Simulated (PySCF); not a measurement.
# doublet [SeO2]+: levels of theory compared

We compute a comparison of 6 runs (U-r2SCAN/def2-TZVPP, U-revPBE/def2-TZVPP, UBLYP/def2-TZVPP, UPBE/def2-TZVPP, USVWN5/def2-TZVPP, UTPSS/def2-TZVPP) of doublet [SeO2]+. 

The results are computed with PySCF 2.14.0.

3 further runs of the same task are left out: 3 set aside as unsound or not needed.

## Step 1: Starting point

[SeO2]+ has 3 atoms, charge +1, and is taken as a doublet. As SMILES of the parent species, `O=[Se]=O`. The shape comes from GFN2-xTB, which is rough for such elements, and wasn't checked as a minimum. That shape belongs to the parent species and isn't relaxed for this state.

Bond lengths: O1–Se2 1.567 Å, Se2–O3 1.568 Å. Angles: O1–Se2–O3 109.3°.

## Step 2: The energy at U-r2SCAN/def2-TZVPP (run 1)

Input file input.xyz:

```xyz
3
O2Se
O      0.451050    -1.230020     0.101400
Se    -0.535420    -0.070350    -0.271180
O      0.084370     1.300380     0.169780
```

Input file calc.py:

```python
from pyscf import gto, dft

mol = gto.M(
    atom='input.xyz',
    charge=1,
    verbose=4,
    max_memory=1860,
    spin=1,
    basis='def2-tzvpp',
)

mf = dft.UKS(mol, xc='r2scan')
mf.grids.level = 5
mf.conv_tol = 1e-10
mf.kernel()
if not mf.converged:
    mf = mf.newton().run(mf.mo_coeff, mf.mo_occ)

etot = mf.e_tot
print(f'total energy: {etot:.8f} hartree')
```

Launch:

```bash
$ OMP_NUM_THREADS=1 python calc.py
```

What it wrote:

```text
PySCF version 2.14.0

[... 55 lines left out ...]
WARN: HOMO -0.361233043696885 >= LUMO -0.361233043696892
[... 82 lines left out ...]
converged SCF energy = -2551.49283978867  <S^2> = 0.76447352  2S+1 = 2.0144215
total energy: -2551.49283979 hartree
```

Wall time 84 s (1 thread of Arm Neoverse V2, shared host); peak memory 0.62 GiB.

## Step 3: A single-point energy at U-revPBE/def2-TZVPP (run 2)

Input file input.py:

```python
from pyscf import gto, dft

molecule = gto.M(
    atom='O 0.451050 -1.230020 0.101400; Se -0.535420 -0.070350 -0.271180; O 0.084370 1.300380 0.169780',
    verbose=4,
    spin=1,
    basis='def2-tzvpp',
    charge=1,
    max_memory=1860,
)

mf = dft.UKS(molecule)
mf.xc = 'revpbe'
mf.grids.level = 5
mf.conv_tol = 1e-10
mf.kernel()
if not mf.converged:
    mf = mf.newton().run(mf.mo_coeff, mf.mo_occ)

e_final = mf.e_tot
print(f'total energy: {e_final:.8f} hartree')
```

Launch:

```bash
$ OMP_NUM_THREADS=1 python input.py
```

What it wrote:

```text
PySCF version 2.14.0

[... 54 lines left out ...]
WARN: HOMO -0.345901607239647 >= LUMO -0.345901607239661
[... 66 lines left out ...]
SCF not converged.
SCF energy = -2551.347452013 after 50 cycles  <S^2> = 0.75586472  2S+1 = 2.0058561
[... 58 lines left out ...]
converged SCF energy = -2551.34745201468  <S^2> = 0.75586473  2S+1 = 2.0058562
total energy: -2551.34745201 hartree
```

Run time: 40 s. Hardware: 1 thread of Arm Neoverse V2, shared host; peak memory 0.73 GiB.

Runs 3 to 5 aren't shown in full; the table further down has their settings and results.

## Step 4: A single-point energy at UTPSS/def2-TZVPP (run 6)

Input file calc.py:

```python
from pyscf import gto, dft

mol = gto.M(
    atom='''
O    0.451050  -1.230020   0.101400
Se  -0.535420  -0.070350  -0.271180
O    0.084370   1.300380   0.169780
''',
    basis='def2-tzvpp',
    charge=1,
    max_memory=1860,
    spin=1,
    verbose=3,
)

ks = dft.UKS(mol)
ks.xc = 'tpss'
ks.grids.level = 5
ks.conv_tol = 1e-10
ks.kernel()
if not ks.converged:
    ks = ks.newton().run(ks.mo_coeff, ks.mo_occ)

etot = ks.e_tot
print('E = %.10f Eh' % etot)
```

Launch:

```bash
$ OMP_NUM_THREADS=1 python calc.py
```

What it wrote:

```text
WARN: HOMO -0.352943330877281 >= LUMO -0.352943330877267

converged SCF energy = -2551.53195490479  <S^2> = 0.75821388  2S+1 = 2.0081971
E = -2551.5319549048 Eh
```

It took 74 s on 1 thread of Arm Neoverse V2, shared host; peak memory 0.63 GiB.

## Step 5: All runs side by side

```csv
run,level,energy (Eh),HOMO energy (eV),LUMO energy (eV),⟨S²⟩,wall time
1,U-r2SCAN/def2-TZVPP,-2551.492840,-16.14,-15.38,0.764,84 s
2,U-revPBE/def2-TZVPP,-2551.347452,-15.78,-15.42,0.756,40 s
3,UBLYP/def2-TZVPP,-2551.618694,-15.76,-15.43,0.756,29 s
4,UPBE/def2-TZVPP,-2551.080365,-15.86,-15.53,0.755,29 s
5,USVWN5/def2-TZVPP,-2547.120536,-16.10,-15.95,0.753,29 s
6,UTPSS/def2-TZVPP,-2551.531955,-15.95,-15.39,0.758,74 s
```

## Step 6: Results

```
                                 quantity           value
                      run 6: total energy  -2551.53195 Eh
run 6: HOMO energy (highest over α and β)       -15.95 eV
 run 6: LUMO energy (lowest over α and β)       -15.39 eV
                              run 6: ⟨S²⟩           0.758
```

What this shows: Totals of different functionals can't be ranked against each other. All runs together took 4.8 min, the longest 84 s.
